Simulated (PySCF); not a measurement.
# C₃H₅Br: NMR shieldings

Wanted: NMR shieldings for C₃H₅Br (`C=C(C)Br`).

Programs: PySCF 2.14.0, with routines of our own; each step states its level. All values are computed. Atoms count from 0.

### 1 The starting structure

9 atoms, charge 0, multiplicity 1; geometry from: GFN2-xTB.

### 2 Relaxing the molecule at PBE0-D3(BJ)/def2-SVP

What the job is given:

```
{"job": {"xc": "PBE0", "basis": "def2-SVP", "d3": "d3bj", "grid": 1, "maxiter": 30, "shake": 0.01, "kind": "geom"}, "charge": 0, "multiplicity": 1}
C      1.290650    -0.533140     0.329920
C      0.308490     0.188100    -0.255400
C     -1.162680     0.129710     0.033920
Br     0.801150     1.448790    -1.640210
H      2.303310    -0.413410     0.043840
H      1.033270    -1.210180     1.101310
H     -1.496260     1.109500     0.354610
H     -1.320810    -0.583310     0.828700
H     -1.699320    -0.153210    -0.830410
```

On the command line:

```
$ OMP_NUM_THREADS=1 python heavy_run.py task.json out
```

One launch serves the whole session: the jobs run in the order shown.

The program printed:

```text
step   0  E = -2690.62401930  max force = 0.035393
step   1  E = -2690.62790881  max force = 0.008416
step   2  E = -2690.62835761  max force = 0.002563
step   3  E = -2690.62842696  max force = 0.002471
step   4  E = -2690.62851317  max force = 0.000985
step   5  E = -2690.62858393  max force = 0.001071
step   6  E = -2690.62862733  max force = 0.000884
step   7  E = -2690.62863396  max force = 0.000410
optimisation converged
```

It took 33 s on 1 thread of Intel Xeon Platinum 8259CL at 2.50GHz, shared host; peak memory 0.42 GiB.

Relaxation path:

```tsv
step	energy from step 0 (eV)	largest force component (eV/Å)
0	0.0000	1.8200
1	-0.1058	0.4328
2	-0.1181	0.1318
3	-0.1199	0.1271
4	-0.1223	0.0507
5	-0.1242	0.0551
6	-0.1254	0.0455
7	-0.1256	0.0211
```

Close pairs (by a distance rule), those that changed most:

```tsv
bond	before (Å)	after (Å)	change (Å)
C2–H8	1.056	1.101	+0.046
C0–H5	1.058	1.094	+0.036
C1–Br3	1.936	1.902	-0.034
C0–H4	1.059	1.091	+0.032
C2–H7	1.079	1.100	+0.020
C0–C1	1.352	1.332	-0.020
C2–H6	1.084	1.101	+0.018
C1–C2	1.500	1.490	-0.010
```

The next job starts from the end point, and lists it.

```tsv
at the end point	value
point group (found at 0.08 Å tolerance)	Cs
rotational constants (GHz, main isotopes)	9.270, 3.146, 2.384
dipole moment (D)	1.57
```

### 3 NMR shieldings: PBE/pcJ-1 Br:dyall-v2z (PBE), spin–orbit

What the job is given:

```
{"job": {"kind": "hnmr", "xc": "PBE", "basis": {"default": "pcJ-1", "Br": "dyall-v2z"}, "rel": "so"}, "charge": 0, "multiplicity": 1}
C      1.332492    -0.302612     0.395493
C      0.302406     0.195657    -0.285814
C     -1.142908    -0.001076     0.018754
Br     0.627422     1.273822    -1.819134
H      2.366646    -0.112385     0.104589
H      1.146026    -0.924362     1.276057
H     -1.643014     0.964880     0.189553
H     -1.261940    -0.625788     0.915860
H     -1.657095    -0.488954    -0.824375
```

With the program's defaults for keys left out, this is: PBE/pcJ-1 Br:dyall-v2z GIAO NMR shielding, X2C with spin-orbit coupling, screened-nuclear two-electron part, Gaussian nuclei, gas phase.

The program printed:

```text
spin-free SCF
coarse grid: 35232 points
cycle   1  E = -2723.1088998305  dE =  1.136e-01  |g| = 5.151e-01  |ddm| = 2.530e+00
cycle   2  E = -2723.0290427690  dE =  7.986e-02  |g| = 6.957e-01  |ddm| = 9.244e-01
cycle   3  E = -2723.1478878289  dE = -1.188e-01  |g| = 2.079e-01  |ddm| = 7.459e-01
cycle   4  E = -2723.1565928484  dE = -8.705e-03  |g| = 1.252e-01  |ddm| = 2.912e-01
cycle   5  E = -2723.1604551994  dE = -3.862e-03  |g| = 3.109e-02  |ddm| = 1.137e-01
cycle   6  E = -2723.1607279082  dE = -2.727e-04  |g| = 1.167e-02  |ddm| = 4.657e-02
cycle   7  E = -2723.1607442718  dE = -1.636e-05  |g| = 1.435e-03  |ddm| = 6.846e-03
cycle   8  E = -2723.1607446541  dE = -3.823e-07  |g| = 8.880e-04  |ddm| = 2.031e-03
final grid: 73560 points
cycle   9  E = -2723.1609332801  dE =  1.908e-07  |g| = 1.706e-03  |ddm| = 2.362e-03
cycle  10  E = -2723.1609320801  dE =  1.200e-06  |g| = 2.477e-03  |ddm| = 3.780e-03
cycle  11  E = -2723.1609336908  dE = -1.611e-06  |g| = 5.630e-04  |ddm| = 2.959e-03
cycle  12  E = -2723.1609337362  dE = -4.538e-08  |g| = 3.930e-04  |ddm| = 7.784e-04
cycle  13  E = -2723.1609337643  dE = -2.809e-08  |g| = 1.561e-04  |ddm| = 3.669e-04
cycle  14  E = -2723.1609337695  dE = -5.214e-09  |g| = 8.394e-06  |ddm| = 1.197e-04
converged SCF energy = -2723.1609337695
two-component SCF
cycle   1  E = -2723.0940212397  dE = -2.723e+03  |FDS-SDF| = 2.196e+01
cycle   2  E = -2723.2391859957  dE = -1.452e-01  |FDS-SDF| = 7.933e-03
cycle   3  E = -2723.2391857652  dE =  2.306e-07  |FDS-SDF| = 2.881e-03
cycle   4  E = -2723.2391850792  dE =  6.860e-07  |FDS-SDF| = 2.562e-03
cycle   5  E = -2723.2391860039  dE = -9.247e-07  |FDS-SDF| = 1.209e-03
cycle   6  E = -2723.2391863431  dE = -3.393e-07  |FDS-SDF| = 9.171e-05
cycle   7  E = -2723.2391863448  dE = -1.667e-09  |FDS-SDF| = 5.065e-05
converged, E = -2723.2391863448

Field gradients (au) and densities at the nuclei (bohr^-3)
atom        Vxx        Vyy        Vzz        centre      nuclear mean
  0 C     -0.0532    -0.1209     0.1740        126.180        126.178
  1 C      0.0645     0.2879    -0.3524        126.259        126.257
  2 C     -0.0411    -0.0544     0.0955        126.029        126.027
  3 Br    -3.4692    -4.2425     7.7117      40852.152      40792.219
  4 H     -0.1391    -0.1616     0.3007          0.475          0.475
  5 H     -0.1369    -0.1612     0.2981          0.474          0.474
  6 H     -0.1346    -0.1460     0.2806          0.476          0.476
  7 H     -0.1346    -0.1491     0.2837          0.478          0.478
  8 H     -0.1343    -0.1457     0.2800          0.475          0.475
without picture change
  3 Br                           7.9702                     66306.849

Core orbital energies (eV)
atom   shell        mean    spread
  3 Br 1s       -13300.756   0.000
  3 Br 2s        -1730.001   0.000
  3 Br 3s         -236.674   0.000
  3 Br 4s          -20.024   0.000
  3 Br 2p1/2     -1557.455   0.000
  3 Br 2p3/2     -1510.441   0.080
  3 Br 3p1/2      -176.774   0.000
  3 Br 3p3/2      -169.967   0.250
  3 Br 3d3/2       -66.164   0.255
  3 Br 3d5/2       -65.105   0.344

Shielding tensors (ppm)
atom      isotropic    diamagn.    paramagn.     s11        s22        s33       span
  0 C        57.98      251.49     -193.51     -43.32      91.00     126.26     169.57
  1 C        39.05      252.67     -213.62     -68.53      61.84     123.85     192.39
  2 C       148.33      245.28      -96.95     125.10     135.41     184.49      59.40
  3 Br     2187.89     2987.76     -799.87    1683.75    1801.69    3078.22    1394.47
  4 H        25.69       29.39       -3.70      22.69      23.17      31.22       8.53
  5 H        25.44       30.17       -4.73      22.16      24.36      29.79       7.63
  6 H        29.09       28.34        0.75      25.08      28.04      34.16       9.08
  7 H        29.08       29.50       -0.42      24.73      27.44      35.06      10.33
  8 H        29.07       28.33        0.75      25.09      27.98      34.15       9.07
```

Wall time 36 s (1 thread of Intel Xeon Platinum 8259CL at 2.50GHz, shared host); peak memory 0.9 GiB.

From this job:

```tsv
quantity	value
energy from spin-orbit coupling	-0.0783 Eh
```

### 4 NMR shieldings: KT2/pcJ-1 Br:dyall-v2z (KT2), spin–orbit

The job, as its differences from that of step 3:

```diff
@@ -1,2 +1,2 @@
-{"job": {"kind": "hnmr", "xc": "PBE", "basis": {"default": "pcJ-1", "Br": "dyall-v2z"}, "rel": "so"}, "charge": 0, "multiplicity": 1}
+{"job": {"kind": "hnmr", "xc": "KT2", "basis": {"default": "pcJ-1", "Br": "dyall-v2z"}, "rel": "so"}, "charge": 0, "multiplicity": 1}
 C      1.332492    -0.302612     0.395493
```

Level: KT2/pcJ-1 Br:dyall-v2z GIAO NMR shielding, X2C with spin-orbit coupling, screened-nuclear two-electron part, Gaussian nuclei, gas phase.

The program printed:

```text
spin-free SCF
coarse grid: 35232 points
cycle   1  E = -2735.8690066723  dE =  1.330e-01  |g| = 1.170e+00  |ddm| = 2.530e+00
cycle   2  E = -2735.8145945699  dE =  5.441e-02  |g| = 7.983e-01  |ddm| = 8.920e-01
cycle   3  E = -2735.8638150321  dE = -4.922e-02  |g| = 4.831e-01  |ddm| = 9.032e-01
cycle   4  E = -2735.9015805085  dE = -3.777e-02  |g| = 2.955e-01  |ddm| = 6.006e-01
cycle   5  E = -2735.9226079463  dE = -2.103e-02  |g| = 4.324e-02  |ddm| = 2.604e-01
cycle   6  E = -2735.9230059808  dE = -3.980e-04  |g| = 1.717e-02  |ddm| = 5.883e-02
cycle   7  E = -2735.9230751897  dE = -6.921e-05  |g| = 3.089e-03  |ddm| = 1.860e-02
cycle   8  E = -2735.9230772433  dE = -2.054e-06  |g| = 9.988e-04  |ddm| = 3.286e-03
final grid: 73560 points
cycle   9  E = -2735.9229345161  dE = -2.943e-06  |g| = 4.050e-02  |ddm| = 2.292e-03
cycle  10  E = -2735.9229336652  dE =  8.508e-07  |g| = 2.553e-03  |ddm| = 3.407e-03
cycle  11  E = -2735.9229308010  dE =  2.864e-06  |g| = 4.045e-03  |ddm| = 6.001e-03
cycle  12  E = -2735.9229349986  dE = -4.198e-06  |g| = 4.822e-04  |ddm| = 4.098e-03
cycle  13  E = -2735.9229350466  dE = -4.799e-08  |g| = 6.304e-05  |ddm| = 4.433e-04
cycle  14  E = -2735.9229350476  dE = -1.017e-09  |g| = 9.643e-06  |ddm| = 5.887e-05
converged SCF energy = -2735.9229350476
two-component SCF
cycle   1  E = -2735.8557267818  dE = -2.736e+03  |FDS-SDF| = 2.202e+01
cycle   2  E = -2736.0012035745  dE = -1.455e-01  |FDS-SDF| = 8.100e-03
cycle   3  E = -2736.0012034688  dE =  1.057e-07  |FDS-SDF| = 2.639e-03
cycle   4  E = -2736.0012030781  dE =  3.906e-07  |FDS-SDF| = 2.160e-03
cycle   5  E = -2736.0012036328  dE = -5.547e-07  |FDS-SDF| = 1.022e-03
cycle   6  E = -2736.0012038904  dE = -2.575e-07  |FDS-SDF| = 7.637e-05
cycle   7  E = -2736.0012038913  dE = -8.913e-10  |FDS-SDF| = 4.889e-05
converged, E = -2736.0012038913

Field gradients (au) and densities at the nuclei (bohr^-3)
atom        Vxx        Vyy        Vzz        centre      nuclear mean
  0 C     -0.0563    -0.1242     0.1806        131.264        131.261
  1 C      0.0696     0.2930    -0.3627        131.361        131.358
  2 C     -0.0448    -0.0547     0.0995        131.116        131.114
  3 Br    -3.4110    -4.0594     7.4704      41423.156      41358.130
  4 H     -0.1376    -0.1606     0.2981          0.493          0.493
  5 H     -0.1354    -0.1604     0.2958          0.492          0.492
  6 H     -0.1334    -0.1449     0.2784          0.494          0.494
  7 H     -0.1337    -0.1482     0.2819          0.496          0.496
  8 H     -0.1331    -0.1446     0.2777          0.494          0.494
without picture change
  3 Br                           7.7220                     67351.329

Core orbital energies (eV)
atom   shell        mean    spread
  3 Br 1s       -13348.203   0.000
  3 Br 2s        -1739.660   0.000
  3 Br 3s         -240.051   0.000
  3 Br 4s          -20.129   0.000
  3 Br 2p1/2     -1564.817   0.000
  3 Br 2p3/2     -1517.618   0.071
  3 Br 3p1/2      -179.265   0.000
  3 Br 3p3/2      -172.435   0.242
  3 Br 3d3/2       -67.725   0.245
  3 Br 3d5/2       -66.657   0.330

Shielding tensors (ppm)
atom      isotropic    diamagn.    paramagn.     s11        s22        s33       span
  0 C        71.08      255.51     -184.43     -23.21     105.07     131.37     154.58
  1 C        54.60      256.87     -202.28     -44.94      78.67     130.06     174.99
  2 C       154.70      249.11      -94.41     131.00     142.34     190.77      59.77
  3 Br     2254.93     2994.42     -739.48    1775.17    1878.51    3111.12    1335.96
  4 H        25.82       29.49       -3.66      22.97      23.10      31.40       8.42
  5 H        25.53       30.26       -4.73      22.21      24.28      30.10       7.89
  6 H        29.10       28.49        0.62      25.06      27.94      34.31       9.25
  7 H        29.07       29.64       -0.57      24.59      27.39      35.24      10.65
  8 H        29.09       28.47        0.62      25.08      27.88      34.30       9.23
```

Wall time 36 s (1 thread of Intel Xeon Platinum 8259CL at 2.50GHz, shared host); peak memory 0.9 GiB.

Key values:

```tsv
quantity	value
energy from spin-orbit coupling	-0.0783 Eh
```

(Continued in part 2 of 2.)
